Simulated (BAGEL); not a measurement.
# C2H5SSi (SMILES CC([SiH2])=S): UHF/6-31G(d) (density fitting with qzvpp-jkfit, spherical functions)

What is the vertical ionisation energy of C2H5SSi at UHF/6-31G* (density fitting with qzvpp-jkfit, spherical functions)? 

The calculation is run with BAGEL 1.2.2.

4 further runs of the same task are left out: 4 that didn't finish. Runs told in other sessions of the task aren't counted.

## Step 1: The structure to begin with

C2H5SSi has 9 atoms, charge 0, and is taken as a doublet. SMILES: `CC([SiH2])=S`. The shape is that of a GFN2-xTB optimisation.

Bond lengths: C1–C2 1.499 Å, C2–Si3 1.810 Å, C2–S4 1.686 Å, C1–H5 1.091 Å, C1–H6 1.090 Å, C1–H7 1.089 Å, Si3–H8 1.447 Å, Si3–H9 1.457 Å. Some angles: C1–C2–Si3 124.0°, C1–C2–S4 119.5°, Si3–C2–S4 116.4°, C2–C1–H5 109.9°, C2–C1–H6 109.9°, C2–C1–H7 111.8°, C2–Si3–H8 119.9°, C2–Si3–H9 121.8°, H5–C1–H6 107.1°, H5–C1–H7 108.9°.

## Step 2: A single-point energy at UHF/6-31G(d) (density fitting with qzvpp-jkfit, spherical functions)

Input file hf.json:

```json
{ "bagel": [

{
  "title": "molecule",
  "basis": "6-31gs.json",
  "df_basis": "qzvpp-jkfit",
  "angstrom": "true",
  "geometry": [
    { "atom": "C", "xyz": [    0.004330,    1.210560,   -0.513680 ] },
    { "atom": "C", "xyz": [   -0.392140,   -0.218610,   -0.298840 ] },
    { "atom": "Si", "xyz": [    0.368050,   -1.306340,    0.931750 ] },
    { "atom": "S", "xyz": [   -1.615490,   -0.892790,   -1.243720 ] },
    { "atom": "H", "xyz": [    0.390390,    1.340510,   -1.525350 ] },
    { "atom": "H", "xyz": [   -0.868850,    1.855960,   -0.418990 ] },
    { "atom": "H", "xyz": [    0.763420,    1.530540,    0.198030 ] },
    { "atom": "H", "xyz": [   -0.076970,   -2.678200,    1.053800 ] },
    { "atom": "H", "xyz": [    1.427260,   -0.841640,    1.817000 ] }
  ]
},
{
  "title": "uhf",
  "nopen": 1
},
{
  "title": "print",
  "file": "orbitals.molden",
  "orbitals": "true"
}

]}
```

The basis set 6-31G* is read from a file made from the Basis Set Exchange's data (not shown).

Launch:

```bash
$ BAGEL_NUM_THREADS=1 BAGEL hf.json > hf.out
```

Log:

```text
* using 1 threads per process

  ===============================================================
  ===============================================================

  *** Geometry ***

  { "atom" : "C", "xyz" : [      0.008183,      2.287627,     -0.970715 ] },
  { "atom" : "C", "xyz" : [     -0.741037,     -0.413113,     -0.564726 ] },
  { "atom" : "Si", "xyz" : [      0.695514,     -2.468625,      1.760752 ] },
  { "atom" : "S", "xyz" : [     -3.052834,     -1.687129,     -2.350290 ] },
  { "atom" : "H", "xyz" : [      0.737730,      2.533197,     -2.882494 ] },
  { "atom" : "H", "xyz" : [     -1.641889,      3.507256,     -0.791776 ] },
  { "atom" : "H", "xyz" : [      1.442655,      2.892301,      0.374222 ] },
  { "atom" : "H", "xyz" : [     -0.145452,     -5.061065,      1.991393 ] },
  { "atom" : "H", "xyz" : [      2.697131,     -1.590469,      3.433632 ] },

  Number of auxiliary basis functions:      496

  Since a DF basis is specified, we compute 2- and 3-index integrals:
    o Being stored without compression. Storage requirement is 0.022 GB

  Number of basis functions:       74
  Number of electrons      :       47

    * METHOD: MOLECULE                             0.28

  *** Open-shell HF ***

  === Nuclear Repulsion ===
   189.1970795440

      * DIIS with orbital gradients will be used.

  === UHF iteration (6-31gs.json) ===
      0       -764.87095429          0.02533040           0.12
      1       -764.97129860          0.01115033           0.12
      2       -764.99054388          0.00537968           0.12
      3       -764.99675857          0.00150413           0.11
      4       -765.00026186          0.00096937           0.12
      5       -765.00218017          0.00074489           0.12
      6       -765.00664188          0.00050093           0.12
      7       -765.00842897          0.00035604           0.12
      8       -765.00918479          0.00019124           0.12
      9       -765.00934776          0.00008669           0.12
     10       -765.00936519          0.00002930           0.12
     11       -765.00936828          0.00001269           0.13
     12       -765.00936831          0.00000368           0.12
     13       -765.00936839          0.00000127           0.12
     14       -765.00936841          0.00000076           0.12
     15       -765.00936841          0.00000053           0.12
     16       -765.00936842          0.00000042           0.12
     17       -765.00936842          0.00000025           0.11
     18       -765.00936842          0.00000019           0.12
     19       -765.00936842          0.00000016           0.12
     20       -765.00936842          0.00000012           0.12
     21       -765.00936842          0.00000008           0.12
     22       -765.00936842          0.00000005           0.12
     23       -765.00936842          0.00000004           0.12
     24       -765.00936842          0.00000003           0.12
     25       -765.00936842          0.00000002           0.12
     26       -765.00936842          0.00000001           0.12
    * SCF iteration converged.

    * S^2 (UHF) is 1.0368

    * Permanent dipole moment:
           (   -0.649823,    -0.310721,    -0.517318) a.u.

    * METHOD: UHF                                  3.40

    * METHOD: PRINT                                0.01

  ===============================================================
```

Run time: 3.9 s. Hardware: 1 thread of Arm Neoverse V1, shared host; peak memory 0.11 GiB.

## Step 3: The singlet cation, same level

Input file calc.json:

```json
{ "bagel" : [

{
  "title" : "molecule",
  "basis" : "6-31gs.json",
  "df_basis" : "qzvpp-jkfit",
  "angstrom" : true,
  "geometry" : [
    { "atom" : "C", "xyz" : [    0.004330,    1.210560,   -0.513680 ] },
    { "atom" : "C", "xyz" : [   -0.392140,   -0.218610,   -0.298840 ] },
    { "atom" : "Si", "xyz" : [    0.368050,   -1.306340,    0.931750 ] },
    { "atom" : "S", "xyz" : [   -1.615490,   -0.892790,   -1.243720 ] },
    { "atom" : "H", "xyz" : [    0.390390,    1.340510,   -1.525350 ] },
    { "atom" : "H", "xyz" : [   -0.868850,    1.855960,   -0.418990 ] },
    { "atom" : "H", "xyz" : [    0.763420,    1.530540,    0.198030 ] },
    { "atom" : "H", "xyz" : [   -0.076970,   -2.678200,    1.053800 ] },
    { "atom" : "H", "xyz" : [    1.427260,   -0.841640,    1.817000 ] }
  ]
},
{
  "title" : "hf",
  "charge" : 1
},
{
  "title" : "print",
  "file" : "orbitals.molden",
  "orbitals" : true
}

]}
```

The basis set 6-31G* is read from a file made from the Basis Set Exchange's data (not shown).

Launch:

```bash
$ BAGEL_NUM_THREADS=1 BAGEL calc.json > calc.out
```

Log:

```text
* using 1 threads per process

  ===============================================================
  ===============================================================

  *** Geometry ***

  { "atom" : "C", "xyz" : [      0.008183,      2.287627,     -0.970715 ] },
  { "atom" : "C", "xyz" : [     -0.741037,     -0.413113,     -0.564726 ] },
  { "atom" : "Si", "xyz" : [      0.695514,     -2.468625,      1.760752 ] },
  { "atom" : "S", "xyz" : [     -3.052834,     -1.687129,     -2.350290 ] },
  { "atom" : "H", "xyz" : [      0.737730,      2.533197,     -2.882494 ] },
  { "atom" : "H", "xyz" : [     -1.641889,      3.507256,     -0.791776 ] },
  { "atom" : "H", "xyz" : [      1.442655,      2.892301,      0.374222 ] },
  { "atom" : "H", "xyz" : [     -0.145452,     -5.061065,      1.991393 ] },
  { "atom" : "H", "xyz" : [      2.697131,     -1.590469,      3.433632 ] },

  Number of auxiliary basis functions:      496

  Since a DF basis is specified, we compute 2- and 3-index integrals:
    o Being stored without compression. Storage requirement is 0.022 GB

  Number of basis functions:       74
  Number of electrons      :       47

    * METHOD: MOLECULE                             0.26

  *** RHF ***

  === Nuclear Repulsion ===
   189.1970795440

      * DIIS with orbital gradients will be used.

  === RHF iteration (6-31gs.json) ===
      0       -764.61656658          0.01310713           0.06
      1       -764.71562591          0.00614286           0.06
      2       -764.73259965          0.00225517           0.06
      3       -764.73570636          0.00083200           0.06
      4       -764.73612545          0.00019575           0.06
      5       -764.73620511          0.00009342           0.06
      6       -764.73622715          0.00003539           0.06
      7       -764.73623035          0.00001023           0.06
      8       -764.73623052          0.00000260           0.06
      9       -764.73623052          0.00000086           0.06
     10       -764.73623052          0.00000037           0.06
     11       -764.73623053          0.00000020           0.06
     12       -764.73623053          0.00000014           0.06
     13       -764.73623053          0.00000009           0.06
     14       -764.73623053          0.00000005           0.06
     15       -764.73623053          0.00000002           0.06
     16       -764.73623053          0.00000001           0.05
    * SCF iteration converged.

    * Permanent dipole moment:
           (   -1.268018,     0.544829,    -1.503118) a.u.

    * METHOD: HF                                   1.18

    * METHOD: PRINT                                0.01

  ===============================================================
```

It took 1.6 s on 1 thread of Arm Neoverse V1, shared host; peak memory 0.11 GiB.

## Step 4: Summary of results

Level: UHF/6-31G* (density fitting with qzvpp-jkfit, spherical functions).

| quantity | value |
| --- | --- |
| doublet C2H5SSi: total energy | -765.00937 Eh |
| doublet C2H5SSi: dipole moment | 2.25 D |
| doublet C2H5SSi: ⟨S²⟩ | 1.037 |
| singlet cation: total energy | -764.73623 Eh |
| singlet cation: HOMO energy | -14.86 eV |
| singlet cation: LUMO energy | -6.49 eV |
| singlet cation: HOMO–LUMO gap | 8.37 eV |
| vertical ionisation energy (to the singlet cation) | 7.432 eV |

What this shows: The vertical ionisation energy comes to 7.43 eV (171 kcal/mol). Only the singlet of the ionised species was computed; a triplet could lie lower. ⟨S²⟩ (doublet C2H5SSi) is 1.04 where a pure doublet has 0.75: the reference is spin-contaminated.
